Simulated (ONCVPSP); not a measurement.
# An ONCV potential for Gd, from input to tests

Aim: build the potential from the settings below, then test how well it stands in for the atom: other configurations, scattering, ghost states and the plane-wave cutoff that it needs.

Program: ONCVPSP 4.0.1.1 (patched build). Reference atom: PBEsol, scalar-relativistic, spherical and spin-unpolarised. All values are calculated.

15 further runs of the same task are left out: 3 that didn't finish, 12 set aside as unsound or not needed.

## Step 1: Settings

Typed settings, in words:

| Item | Value |
| --- | --- |
| element | gadolinium (Gd, Z = 64) |
| type | optimised norm-conserving Vanderbilt (ONCV) |
| frozen core | [Kr] 4d10 5s2 |
| valence charge | 16 |
| reference configuration | 4f7 5p6 5d1 6s1.5 (charge +0.5) |
| partial waves | 6s: rc 2.95 bohr, ncon 4, nbas 8, qcut 2 1/bohr, 1 projector; 5p: rc 1.60 bohr, ncon 4, nbas 7, qcut 5 1/bohr, 2 projectors, debl 2.9 Ha; 5d: rc 3.05 bohr, ncon 5, nbas 10, qcut 6 1/bohr, 2 projectors, debl 0.9 Ha; 4f: rc 1.35 bohr, ncon 4, nbas 9, qcut 13.1 1/bohr, 2 projectors, debl 1.3 Ha |
| local potential | polynomial inside 0.90 bohr (lpopt 1, dvloc0 6 Ha) |
| core correction | polynomial model core, fcfact 0.55 |

An earlier all-electron run gives the scale for the radii.

All-electron outer shells of the reference configuration (PBEsol, scalar-relativistic, ld1.x):

```
shell  level (eV)  outermost node (bohr)  outermost maximum (bohr)
   5s      -52.80                   0.65                      1.20
   5p      -30.30                   0.70                      1.35
   4f      -11.76                      –                      0.56
   6s       -6.65                   1.60                      3.29
   5d       -5.37                   0.79                      1.95
   6p       -3.43                   1.91                      4.28
```

## Step 2: The generation run

Contents of Gd.dat:

```
# ATOM AND REFERENCE CONFIGURATION
# atsym  z   nc   nv     iexc    psfile
  Gd 64.00   10    4  -116133      upf
#
#   n    l    f
    1    0    2.00
    2    0    2.00
    2    1    6.00
    3    0    2.00
    3    1    6.00
    3    2   10.00
    4    0    2.00
    4    1    6.00
    4    2   10.00
    5    0    2.00
    4    3    7.00
    5    1    6.00
    5    2    1.00
    6    0    1.50
#
# PSEUDOPOTENTIAL AND OPTIMIZATION
# lmax
    3
#
#   l,   rc,      ep,       ncon, nbas, qcut
    0    2.95    0.00    4    8    2.00
    1    1.60    0.00    4    7    5.00
    2    3.05    0.00    5   10    6.00
    3    1.35    0.00    4    9   13.10
#
# LOCAL POTENTIAL
# lloc, lpopt,  rc(5),   dvloc0
    4    1    0.90    6.00
#
# VANDERBILT-KLEINMAN-BYLANDER PROJECTORs
# l, nproj, debl
    0    1    3.30
    1    2    2.90
    2    2    0.90
    3    2    1.30
#
# MODEL CORE CHARGE
# icmod, fcfact, rcfact
    1    0.55    0.00
#
# LOG DERIVATIVE ANALYSIS
# epsh1, epsh2, depsh
   -3.00    5.00    0.02
#
# OUTPUT GRID
# rlmax, drl
    6.00    0.01
#
# TEST CONFIGURATIONS
# ncnf
    4
# nvcnf
#   n    l    f
    4
    4    3    7.00
    5    1    6.00
    5    2    1.00
    6    0    2.00
#
    4
    4    3    7.00
    5    1    6.00
    5    2    1.00
    6    0    1.00
#
    4
    4    3    7.00
    5    1    6.00
    5    2    1.00
    6    0    0.00
#
    4
    4    3    6.00
    5    1    6.00
    5    2    1.00
    6    0    2.00
#
```

Launch:

```console
$ oncvpsp.x < Gd.dat > Gd.out
```

What the program wrote to Gd.out (without the consistency checks and plot data):

```text
ONCVPSP  (Optimized Norm-Conservinng Vanderbilt PSeudopotential)
scalar-relativistic version 4.0.1.1, modified

#   n    l    f        energy (Ha)
    1    0    2.00    -1.8406661E+03
    2    0    2.00    -3.0402324E+02
    2    1    6.00    -2.7058374E+02
    3    0    2.00    -6.7478115E+01
    3    1    6.00    -5.7120783E+01
    3    2   10.00    -4.3444777E+01
    4    0    2.00    -1.3671580E+01
    4    1    6.00    -1.0257117E+01
    4    2   10.00    -5.5352901E+00
    5    0    2.00    -1.9402058E+00
    4    3    7.00    -4.3212597E-01
    5    1    6.00    -1.1136556E+00
    5    2    1.00    -1.9747614E-01
    6    0    1.50    -2.4448046E-01

Reference configufation results
  iterations    31
  all-electron total energy (Ha)   -1.12671768D+04

Begin loop to  construct optimized pseudo wave functions
and semi-local pseudopoentials for all angular momenta

Calculating optimized projector #   1

 for l=   0

    Fraction of norm inside rc  0.262399
    Optimizing pswf for qcut=   2.00 a_B^-1,  ecut=   2.00 Ha
    Residual kinetic energy error=  7.21D-04 Ha

    Energy error per electron        Cutoff
         Ha          eV             Ha
         0.01000     0.27211        1.17
         0.00100     0.02721        1.88
         0.00010     0.00272        4.37
         0.00001     0.00027       12.48

   Wellstate for l =  1  n =  7
     eigenvalue =   1.7863
     asymptotic potential =   2.2863
     half-point radius =  3.5473

Calculating optimized projector #   1

 for l=   1

    Fraction of norm inside rc  0.581461
    Optimizing pswf for qcut=   5.01 a_B^-1,  ecut=  12.54 Ha
    Residual kinetic energy error=  6.15D-03 Ha

    Energy error per electron        Cutoff
         Ha          eV             Ha
         0.01000     0.27211       10.92
         0.00100     0.02721       43.21
         0.00010     0.00272       56.60
         0.00001     0.00027       73.90

Calculating optimized projector #   2

 for l=   1

    Fraction of norm inside rc  0.072224
    Optimizing pswf for qcut=   5.01 a_B^-1,  ecut=  12.54 Ha
    Residual kinetic energy error=  5.85D-03 Ha

    Energy error per electron        Cutoff
         Ha          eV             Ha
         0.01000     0.27211       10.65
         0.00100     0.02721       21.80
         0.00010     0.00272       50.00
         0.00001     0.00027       60.94

   Wellstate for l =  2  n =  7
     eigenvalue =   0.7025
     asymptotic potential =   1.2025
     half-point radius =  6.7980

Calculating optimized projector #   1

 for l=   2

    Fraction of norm inside rc  0.691963
    Optimizing pswf for qcut=   6.00 a_B^-1,  ecut=  18.01 Ha
    Residual kinetic energy error=  7.35D-10 Ha

    Energy error per electron        Cutoff
         Ha          eV             Ha
         0.01000     0.27211        6.03
         0.00100     0.02721        8.34
         0.00010     0.00272       10.46
         0.00001     0.00027       12.25

Calculating optimized projector #   2

 for l=   2

    Fraction of norm inside rc  0.152949
    Optimizing pswf for qcut=   6.00 a_B^-1,  ecut=  18.01 Ha
    Residual kinetic energy error=  2.58D-09 Ha

    Energy error per electron        Cutoff
         Ha          eV             Ha
         0.01000     0.27211        6.25
         0.00100     0.02721        8.65
         0.00010     0.00272       10.86
         0.00001     0.00027       12.75

   Wellstate for l =  3  n =  5
     eigenvalue =   0.8679
     asymptotic potential =   1.3679
     half-point radius =  3.3409

Calculating optimized projector #   1

 for l=   3

    Fraction of norm inside rc  0.867473
    Optimizing pswf for qcut=  13.11 a_B^-1,  ecut=  85.92 Ha
    Residual kinetic energy error=  5.77D-06 Ha

    Energy error per electron        Cutoff
         Ha          eV             Ha
         0.01000     0.27211       63.18
         0.00100     0.02721       71.88
         0.00010     0.00272       78.32
         0.00001     0.00027       83.99

Calculating optimized projector #   2

 for l=   3

    Fraction of norm inside rc  0.066703
    Optimizing pswf for qcut=  13.11 a_B^-1,  ecut=  85.92 Ha
    Residual kinetic energy error=  4.36D-06 Ha

    Energy error per electron        Cutoff
         Ha          eV             Ha
         0.01000     0.27211       57.80
         0.00100     0.02721       68.61
         0.00010     0.00272       76.93
         0.00001     0.00027       83.40

Construct Vanderbilt / Kleinmman-Bylander projectors

B matrix Hermiticity error, ll=   1
   1   2   -3.2958E-04

  Orthonormal projector coefficients  1.2299E+01  2.0375E+00

B matrix Hermiticity error, ll=   2
   1   2   -4.3292E-05

  Orthonormal projector coefficients  6.2435E+00  5.4336E-01

B matrix Hermiticity error, ll=   3
   1   2    2.4972E-04

  Orthonormal projector coefficients -1.4362E+01 -4.4815E+00

Model core correction analysis
  based on d2Exc/dn_idn_j

d2excae - all-electron derivatives

   -2.017065D-02   -9.395025D-03   -3.341919D-03   -1.141442D-03
   -9.392615D-03   -2.266093D-02   -1.242796D-02   -2.538311D-03
   -3.385688D-03   -1.273692D-02   -1.457163D-02   -6.279942D-03
   -1.238196D-03   -3.151464D-03   -7.633269D-03   -5.753810D-03

d2excps - pseudofunction derivatives with no core correction

   -5.004973D-02   -1.505701D-02   -4.321475D-03   -6.048835D-04
   -1.505477D-02   -2.681812D-02   -1.406288D-02   -3.052084D-03
   -4.366002D-03   -1.437713D-02   -1.557435D-02   -7.181778D-03
   -7.032504D-04   -3.675767D-03   -8.558769D-03   -6.047327D-03

rms 2nd derivative error    7.847444E-03

Polynomial model core charge

d2excps - pseudofunction derivatives with core correction

   -2.883483D-02   -1.079993D-02   -3.495867D-03   -5.541973D-04
   -1.079756D-02   -2.232479D-02   -1.250820D-02   -2.892736D-03
   -3.539622D-03   -1.281711D-02   -1.458730D-02   -6.895733D-03
   -6.509059D-04   -3.505902D-03   -8.249086D-03   -5.837879D-03

rms 2nd derivative error    2.248550E-03

Pseudoatom total energy  -83.745087

Diagnostic tests using Vanderbilt-Kleinman-Bylander pseudopotentials
  1 or more projectors used as specified by nproj input data

   l    rcore       rmatch      e in        delta e   norm test  slope test

   0   2.9556611   3.0454014  -0.2444805  -0.0000001   1.0000007   0.9999947

   1   1.6056859   1.6544380  -1.1136556  -0.0000091   1.0000933   1.0001155
   1   1.6056859   1.6544380   1.7863444   0.0000091   1.0004725   1.0004725

   2   3.0636738   3.1566936  -0.1974761   0.0000000   1.0000301   1.0000339
   2   3.0636738   3.1566936   0.7025239   0.0000066   1.0001109   1.0001109

   3   1.3580543   1.3992878  -0.4321260  -0.0000011   1.0002832   1.0002800
   3   1.3580543   1.3992878   0.8678740   0.0000215   1.0004558   1.0004558

 Testing for bound ghosts
   n   l    E NL Schr. Eq   E Basis Diag.   E Cutoff

       0                      -11.572070     21.28  WARNING - GHOST(-)
       0                       -1.510684     21.28  WARNING - GHOST(-)
   1   0       -0.244481       -0.242726     21.28

   2   1       -1.113665       -1.113117     86.05

   3   2       -0.197476       -0.197125     59.05

   4   3       -0.432127       -0.431089    267.88

 Testing for highly-localized positive-energy ghosts
       l    <radius>/rc     E Basis Diag.   E Cutoff

       1        0.703805        6.503826     86.05  WARNING - GHOST(+)

Test configuration 0

   n   l     f        eae           eps        diff
   1   0  2.0000-1840.66606497
   2   0  2.0000 -304.02323901
   2   1  6.0000 -270.58374026
   3   0  2.0000  -67.47811549
   3   1  6.0000  -57.12078324
   3   2 10.0000  -43.44477720
   4   0  2.0000  -13.67158043
   4   1  6.0000  -10.25711688
   4   2 10.0000   -5.53529009
   5   0  2.0000   -1.94020576
   4   3  7.0000   -0.43212597   -0.43212703   -1.06D-06
   5   1  6.0000   -1.11365564   -1.11366478   -9.14D-06
   5   2  1.0000   -0.19747614   -0.19747610    3.99D-08
   6   0  1.5000   -0.24448046   -0.24448058   -1.12D-07

    Total energies and differences
      AE_ref= -1.12671768D+04  AE_tst= -1.12671768D+04  dif=  0.00D+00
      PS_ref= -8.37450870D+01  PS_tst= -8.37450870D+01  dif= -6.25D-13
      PSP excitation error=  6.25D-13

Test configuration 1

   n   l     f        eae           eps        diff
   1   0  2.0000-1840.55421972
   2   0  2.0000 -303.91189634
   2   1  6.0000 -270.47236831
   3   0  2.0000  -67.36687445
   3   1  6.0000  -57.00953919
   3   2 10.0000  -43.33354473
   4   0  2.0000  -13.56030274
   4   1  6.0000  -10.14583502
   4   2 10.0000   -5.42402273
   5   0  2.0000   -1.82886041
   4   3  7.0000   -0.32090848   -0.32269562   -1.79D-03
   5   1  6.0000   -1.00234872   -1.00324684   -8.98D-04
   5   2  1.0000   -0.09388833   -0.09412905   -2.41D-04
   6   0  2.0000   -0.15246385   -0.15242031    4.35D-05

    Total energies and differences
      AE_ref= -1.12671768D+04  AE_tst= -1.12672757D+04  dif= -9.89D-02
      PS_ref= -8.37450870D+01  PS_tst= -8.38440490D+01  dif= -9.90D-02
      PSP excitation error=  1.38D-05

Test configuration 2

   n   l     f        eae           eps        diff
   1   0  2.0000-1840.78921676
   2   0  2.0000 -304.14575020
   2   1  6.0000 -270.70629258
   3   0  2.0000  -67.60039839
   3   1  6.0000  -57.24307135
   3   2 10.0000  -43.56706461
   4   0  2.0000  -13.79391505
   4   1  6.0000  -10.37946478
   4   2 10.0000   -5.65763261
   5   0  2.0000   -2.06258721
   4   3  7.0000   -0.55436246   -0.55196761    2.39D-03
   5   1  6.0000   -1.23573325   -1.23460859    1.12D-03
   5   2  1.0000   -0.30995703   -0.30963217    3.25D-04
   6   0  1.0000   -0.34166530   -0.34176306   -9.78D-05

    Total energies and differences
      AE_ref= -1.12671768D+04  AE_tst= -1.12670305D+04  dif=  1.46D-01
      PS_ref= -8.37450870D+01  PS_tst= -8.35987005D+01  dif=  1.46D-01
      PSP excitation error= -5.97D-05

Test configuration 3

   n   l     f        eae           eps        diff
   1   0  2.0000-1841.06429095
   2   0  2.0000 -304.41909003
   2   1  6.0000 -270.97975132
   3   0  2.0000  -67.87287463
   3   1  6.0000  -57.51556492
   3   2 10.0000  -43.83959172
   4   0  2.0000  -14.06657003
   4   1  6.0000  -10.65217943
   4   2 10.0000   -5.93037262
   5   0  2.0000   -2.33525183
   4   3  7.0000   -0.82668839   -0.81758050    9.11D-03
   5   1  6.0000   -1.50664037   -1.50268085    3.96D-03
   5   2  1.0000   -0.55634277   -0.55528732    1.06D-03

    Total energies and differences
      AE_ref= -1.12671768D+04  AE_tst= -1.12665878D+04  dif=  5.89D-01
      PS_ref= -8.37450870D+01  PS_tst= -8.31555093D+01  dif=  5.90D-01
      PSP excitation error= -5.59D-04

Test configuration 4

   n   l     f        eae           eps        diff
   1   0  2.0000-1841.15278061
   2   0  2.0000 -304.53719722
   2   1  6.0000 -271.09373708
   3   0  2.0000  -68.02955419
   3   1  6.0000  -57.67138008
   3   2 10.0000  -43.99203451
   4   0  2.0000  -14.19687084
   4   1  6.0000  -10.77467085
   4   2 10.0000   -6.04039462
   5   0  2.0000   -2.29008291
   4   3  6.0000   -0.89463367   -0.91243011   -1.78D-02
   5   1  6.0000   -1.42798546   -1.44284935   -1.49D-02
   5   2  1.0000   -0.41886939   -0.42396669   -5.10D-03
   6   0  2.0000   -0.39613747   -0.39012214    6.02D-03

    Total energies and differences
      AE_ref= -1.12671768D+04  AE_tst= -1.12666776D+04  dif=  4.99D-01
      PS_ref= -8.37450870D+01  PS_tst= -8.32378291D+01  dif=  5.07D-01
      PSP excitation error= -8.05D-03
```

It took 8.4 s on 1 thread of Neoverse-N1, shared host.

All-electron and pseudo partial waves u(r) = r·R(r), from the program's wave files:

```csv
r (bohr),5p AE,5p PS
0.152,0.2880,0.0189
0.305,-0.1206,0.0813
0.458,-0.4763,0.1890
0.610,-0.2493,0.3251
0.762,0.1724,0.4721
0.915,0.5417,0.6254
1.068,0.7820,0.7740
1.220,0.9001,0.8839
1.372,0.9277,0.9235
1.525,0.8952,0.8950
1.678,0.8274,0.8273
1.830,0.7429,0.7428
1.982,0.6530,0.6530
2.135,0.5645,0.5645
2.288,0.4822,0.4821
2.440,0.4085,0.4085
2.592,0.3437,0.3437
2.745,0.2872,0.2872
2.898,0.2390,0.2390
3.050,0.1984,0.1984
3.202,0.1642,0.1642
3.355,0.1354,0.1353
3.508,0.1113,0.1113
3.660,0.0915,0.0915
3.812,0.0751,0.0751
3.965,0.0614,0.0614
```

Densities times 4π (e/bohr³); a dash where the program caps the true core:

```csv
r (bohr),pseudo valence,true core,model core
0.152,0.1915,–,64.07
0.458,17.5,–,52.28
0.762,21.27,37.41,23.96
1.068,7.132,5.354,5.341
1.372,3.952,1.342,1.342
1.678,1.982,0.4208,0.4208
1.982,0.9277,0.1317,0.1317
2.288,0.4423,0.03934,0.03934
2.592,0.234,0.01153,0.01153
2.898,0.1401,0.003308,0.003308
3.202,0.09267,0.0009503,0.0009503
3.508,0.06442,0.0002701,0.0002701
3.812,0.04579,7.732e-05,7.732e-05
```

## Step 3: Transferability, from the output's test configurations

The tests as a table, with energies relative to 4f7 5p6 5d1 6s1.5.

```tsv
valence configuration	charge	ΔE all-electron (eV)	error AE − PS (meV)
4f7 5p6 5d1 6s2	0	-2.693	+0.4
4f7 5p6 5d1 6s1	+1	3.982	-1.6
4f7 5p6 5d1 6s0	+2	16.028	-15
4f6 5p6 5d1 6s2	+1	13.584	-219
```

## Step 4: Does it scatter like the atom?

Taken from the files of the generation run. The phase is arctan(r·R′/R) of the radial function R, unwrapped, with energies in Ha. A pole is an energy at which the radial function vanishes at the test radius. The pseudo phase is shifted by a multiple of π to meet the all-electron one at the reference energy. Levels narrower than the energy grid can be missing from the poles. The last column is the largest difference on the grid between −0.5 and +0.5 Ha.

```tsv
channel	radius (bohr)	reference (Ha)	poles AE	poles PS	window around the reference with phases within 0.05 rad (Ha)	largest difference near zero (rad)
s	2.99	-0.24	-1.92, 0.97, 4.82	-1.50, 0.82, 3.55	-1.4 to 1.0	0.013
p	1.63	-1.11	1.12	1.12	below 4.6	0.000
d	3.10	-0.20	0.08, 2.45	0.08, 2.44	below 3.7	0.000
f	1.37	-0.43	0.12	0.12	the whole range	0.000
```

Phases (rad) along the scan:

```csv
E (Ha),s AE,s PS,d AE,d PS
-2.98,1.388,1.392,1.413,1.413
-2.54,1.360,1.369,1.396,1.396
-2.10,1.275,1.335,1.373,1.373
-1.66,-1.808,1.256,1.338,1.338
-1.22,-1.914,-1.914,1.275,1.275
-0.78,-2.146,-2.154,1.115,1.115
-0.34,-3.224,-3.226,-0.278,-0.278
0.10,-4.359,-4.366,-1.587,-1.587
0.54,-4.605,-4.625,-1.925,-1.925
0.98,-4.715,-4.758,-3.457,-3.457
1.42,-4.801,-4.934,-4.436,-4.437
1.86,-4.922,-6.200,-4.609,-4.609
2.30,-5.310,-7.592,-4.690,-4.691
2.74,-7.174,-7.749,-4.753,-4.755
3.18,-7.624,-7.815,-4.829,-4.835
3.62,-7.737,-7.861,-4.997,-5.034
4.06,-7.793,-7.904,-6.379,-6.889
4.50,-7.831,-7.959,-7.579,-7.643
4.94,-7.862,-8.064,-7.729,-7.761
```

## Step 5: Convergence and ghost test

From the same output: the cutoffs (Ha) at which the residual kinetic energy of the hardest occupied pseudo-wave falls to 1 and 0.1 mHa per electron are 72 Ha and 78 Ha.

The program's own ghost test: GHOST(-) flagged for s at -314.9 eV, s at -41.1 eV; GHOST(+) flagged for p at 177.0 eV.

Cutoff (Ha) at which the first wave of each channel reaches a given error (Ha per electron):

```csv
error,s,p,d,f
1.0e-02,1.2,10.9,6.0,63.2
3.2e-03,1.5,17.7,7.2,67.7
1.0e-03,1.9,43.2,8.3,71.9
3.2e-04,2.9,51.4,9.4,75.1
1.0e-04,4.4,56.6,10.5,78.3
3.2e-05,7.8,60.6,11.3,81.1
1.0e-05,12.5,73.9,12.3,84.0
```

## Step 6: What came out

| quantity | value |
| --- | --- |
| cutoffs for 1 and 0.1 mHa per electron, occupied waves | 72 Ha and 78 Ha |
| bound ghosts | s at -314.89 eV, s at -41.11 eV |
| GHOST(+) flags | p at 177 eV |
| largest test error (AE − PS) | -219 meV, for 4f6 5p6 5d1 6s2 |
| largest phase difference near zero energy, channels read | 0.013 rad |
| rms error of d²Exc/dn², without and with the model core | 7.85 and 2.25 mHa |

In words: A bound ghost (s) makes it unfit for use: electrons can fall into a state that the atom doesn't have. By total energies transferability is poor: the largest error is 219 meV on 13.6 eV, for 4f6 5p6 5d1 6s2. The potential is very hard: the looser tolerance needs 72 Ha. At the looser tolerance the 4f wave is the slowest; 5p needs 43 Ha. Near zero energy the phases of the channels with partial waves agree within 0.013 rad. The program also flags highly localised states, GHOST(+) (p). These are tests on the free atom; a crystal test is still owed.
